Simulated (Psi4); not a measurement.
**DLPNO-MP2/def2-SVP (density fitting, core potential, density fitting for correlation, pno convergence very_tight, sweep point 4) run of CH5Bi (BiH2Me)**

What is the energy change on altering one bond length of CH5Bi (BiH2Me) at DLPNO-MP2/def2-SVP (density fitting, core potential, density fitting for correlation, pno convergence very_tight, sweep point 4)? Input form: a Python script.

The results are computed with Psi4 1.11.

## (1) The system as given

The species is CH5Bi (7 atoms), meant as a singlet with charge 0. SMILES: `[H][Bi]([H])[CH3]`. The shape comes from GFN2-xTB, which is rough for such elements, and wasn't checked as a minimum.

Bond lengths: Bi1–C4 2.275 Å, Bi1–H2 1.777 Å, Bi1–H3 1.777 Å, C4–H5 1.082 Å, C4–H6 1.079 Å, C4–H7 1.082 Å. Angles: Bi1–C4–H5 109.5°, Bi1–C4–H6 109.5°, Bi1–C4–H7 109.8°, H2–Bi1–C4 91.5°, H3–Bi1–C4 91.7°, H5–C4–H6 109.3°, H5–C4–H7 109.3°, H6–C4–H7 109.3°, H2–Bi1–H3 88.8°.

## (2) The energy at DLPNO-MP2/def2-SVP (density fitting, core potential, density fitting for correlation, pno convergence very_tight, sweep point 4)

Input file ch5bi.py:

```python
import psi4

psi4.set_memory('1600 MB')
psi4.set_num_threads(1)
psi4.set_output_file('run.log', False)

molecule = psi4.geometry("""
0 1
Bi     0.489000     0.897280     1.079590
H      1.949360     0.881040     0.067260
H     -0.196680     2.135940     0.005290
C     -0.448680    -0.777580    -0.142190
H      0.092810    -1.697710     0.030720
H     -0.403630    -0.527990    -1.191140
H     -1.482190    -0.910980     0.150470
symmetry c1
""")

psi4.set_options({
    'puream': True,
    'scf_type': 'df',
    'num_frozen_docc': 5,
    'pno_convergence': 'very_tight',
})

E = psi4.energy("dlpno-mp2/def2-SVP")
print(f'total energy {E:.8f} hartree = {E * 27.211386:.5f} eV')
```

Launch:

```console
python ch5bi.py
```

run.log (excerpt; [...] marks lines left out):

```text
[...]
    !!!  WARNING: ECP capability is in beta. Please check occupations closely.  !!!
[...]
  Running in c1 symmetry.
[...]
  Nuclear repulsion =   71.754712115866297
[...]
  Multiplicity = 1
[...]
  Nalpha       = 17
  Nbeta        = 17
[...]
    Number of basis functions: 65
[...]
   @DF-RHF iter   1:  -254.15531010826740   -2.45722e+00   6.09824e-03 DIIS/ADIIS
[...]
    Orbital Energies [Eh]
    ---------------------
    Doubly Occupied:
       1A    -11.229697     2A     -6.678787     3A     -4.257781
       4A     -4.257447     5A     -4.252447     6A     -1.317246
       7A     -1.316144     8A     -1.308715     9A     -1.308690
      10A     -1.304245    11A     -0.928330    12A     -0.748785
      13A     -0.561812    14A     -0.560637    15A     -0.424884
      16A     -0.405173    17A     -0.344677
[...]
  @DF-RHF Final Energy:  -254.25880530806543
   => Energetics <=
    Nuclear Repulsion Energy =             71.7547121158662975
    One-Electron Energy =                -569.6160401999538863
    Two-Electron Energy =                 243.6025227760221412
    Total Energy =                       -254.2588053080654333
[...]
 Multipole Moments:
 ------------------------------------------------------------------------------------
     Multipole            Electronic (a.u.)      Nuclear  (a.u.)        Total (a.u.)
 ------------------------------------------------------------------------------------
 L = 1.  Multiply by 2.5417464519 to convert [e a0] to [Debye]
 Dipole X            :         11.2878609          -11.4176515           -0.1297906
 Dipole Y            :         20.4539002          -20.6614434           -0.2075432
 Dipole Z            :         20.1284503          -19.8422157            0.2862346
 Magnitude           :                                                    0.3766298
[...]
  @LMP2 iter   5:  -0.280057166231 -3.400e-08  3.512e-07
[...]
```

On the terminal:

```text
total energy -254.53886256 hartree = -6926.35524 eV
```

It took 3.6 s on 1 thread of Intel Xeon Platinum 8259CL at 2.50GHz (Skylake/Cascade Lake), shared host; peak memory 0.27 GiB.

## (3) The distorted shape, same level

Input file job.py:

```python
import psi4

psi4.set_memory(1600000000)
psi4.set_num_threads(1)
psi4.core.set_output_file('ch5bi.out', False)

mol = psi4.geometry("""
0 1
Bi     0.676536     1.232251     1.323945
H      2.136896     1.216011     0.311615
H     -0.009144     2.470911     0.249645
C     -0.448680    -0.777580    -0.142190
H      0.092810    -1.697710     0.030720
H     -0.403630    -0.527990    -1.191140
H     -1.482190    -0.910980     0.150470
symmetry c1
""")

psi4.set_options({
    'reference': 'rhf',
    'puream': True,
    'scf_type': 'df',
    'num_frozen_docc': 5,
    'pno_convergence': 'very_tight',
})

result, w = psi4.energy('dlpno-mp2/def2-SVP', return_wfn=True)
print(f'dlpno-mp2/def2-SVP energy: {result:.10f} Eh')
```

Launch:

```console
python job.py
```

ch5bi.out (excerpt; [...] marks lines left out):

```text
[...]
    !!!  WARNING: ECP capability is in beta. Please check occupations closely.  !!!
[...]
  Running in c1 symmetry.
[...]
  Nuclear repulsion =   64.360452369105943
[...]
  Multiplicity = 1
[...]
  Nalpha       = 17
  Nbeta        = 17
[...]
    Number of basis functions: 65
[...]
   @DF-RHF iter   1:  -254.11561722933558   -2.65671e+00   6.00661e-03 DIIS/ADIIS
[...]
    Orbital Energies [Eh]
    ---------------------
    Doubly Occupied:
       1A    -11.242124     2A     -6.689948     3A     -4.268281
       4A     -4.268156     5A     -4.263691     6A     -1.326391
       7A     -1.323273     8A     -1.319190     9A     -1.317730
      10A     -1.314637    11A     -0.901722    12A     -0.754820
      13A     -0.548783    14A     -0.548460    15A     -0.432894
      16A     -0.386837    17A     -0.323973
[...]
  @DF-RHF Final Energy:  -254.23112143111206
   => Energetics <=
    Nuclear Repulsion Energy =             64.3604523691059427
    One-Electron Energy =                -554.7213250025145044
    Two-Electron Energy =                 236.1297512022965179
    Total Energy =                       -254.2311214311120580
[...]
 Multipole Moments:
 ------------------------------------------------------------------------------------
     Multipole            Electronic (a.u.)      Nuclear  (a.u.)        Total (a.u.)
 ------------------------------------------------------------------------------------
 L = 1.  Multiply by 2.5417464519 to convert [e a0] to [Debye]
 Dipole X            :         13.8028001          -13.8062608           -0.0034607
 Dipole Y            :         24.9421319          -24.9279034            0.0142285
 Dipole Z            :         23.3741428          -22.9545174            0.4196254
 Magnitude           :                                                    0.4198808
[...]
  @LMP2 iter   5:  -0.282045414636 -6.302e-08  4.966e-07
[...]
```

Standard output:

```text
dlpno-mp2/def2-SVP energy: -254.5131669181 Eh
```

Run time: 3.6 s. Hardware: 1 thread of Intel Xeon Platinum 8259CL at 2.50GHz (Skylake/Cascade Lake), shared host; peak memory 0.26 GiB.

## (4) Summary of results

Level: DLPNO-MP2/def2-SVP (density fitting, core potential, density fitting for correlation, pno convergence very_tight, sweep point 4), 5 core orbitals frozen.

| quantity | value |
| --- | --- |
| first shape: total energy | -254.53886 Eh |
| first shape: HOMO energy (Hartree–Fock orbitals) | -9.38 eV |
| first shape: LUMO energy (Hartree–Fock orbitals) | 2.88 eV |
| first shape: HOMO–LUMO gap (Hartree–Fock orbitals) | 12.26 eV |
| first shape: correlation energy (5 core orbitals frozen) | -280.1 mEh |
| distorted shape: total energy | -254.51317 Eh |
| distorted shape: HOMO energy (Hartree–Fock orbitals) | -8.82 eV |
| distorted shape: LUMO energy (Hartree–Fock orbitals) | 1.78 eV |
| distorted shape: HOMO–LUMO gap (Hartree–Fock orbitals) | 10.59 eV |
| distorted shape: correlation energy (5 core orbitals frozen) | -282.0 mEh |
| energy change with the Bi1–C4 bond stretched from 2.275 to 2.730 Å | 0.699 eV |

With the Bi1–C4 bond stretched from 2.275 to 2.730 Å the energy rises by 0.70 eV (67.5 kJ/mol). The first shape isn't relaxed at this level, so the change isn't measured from a minimum.
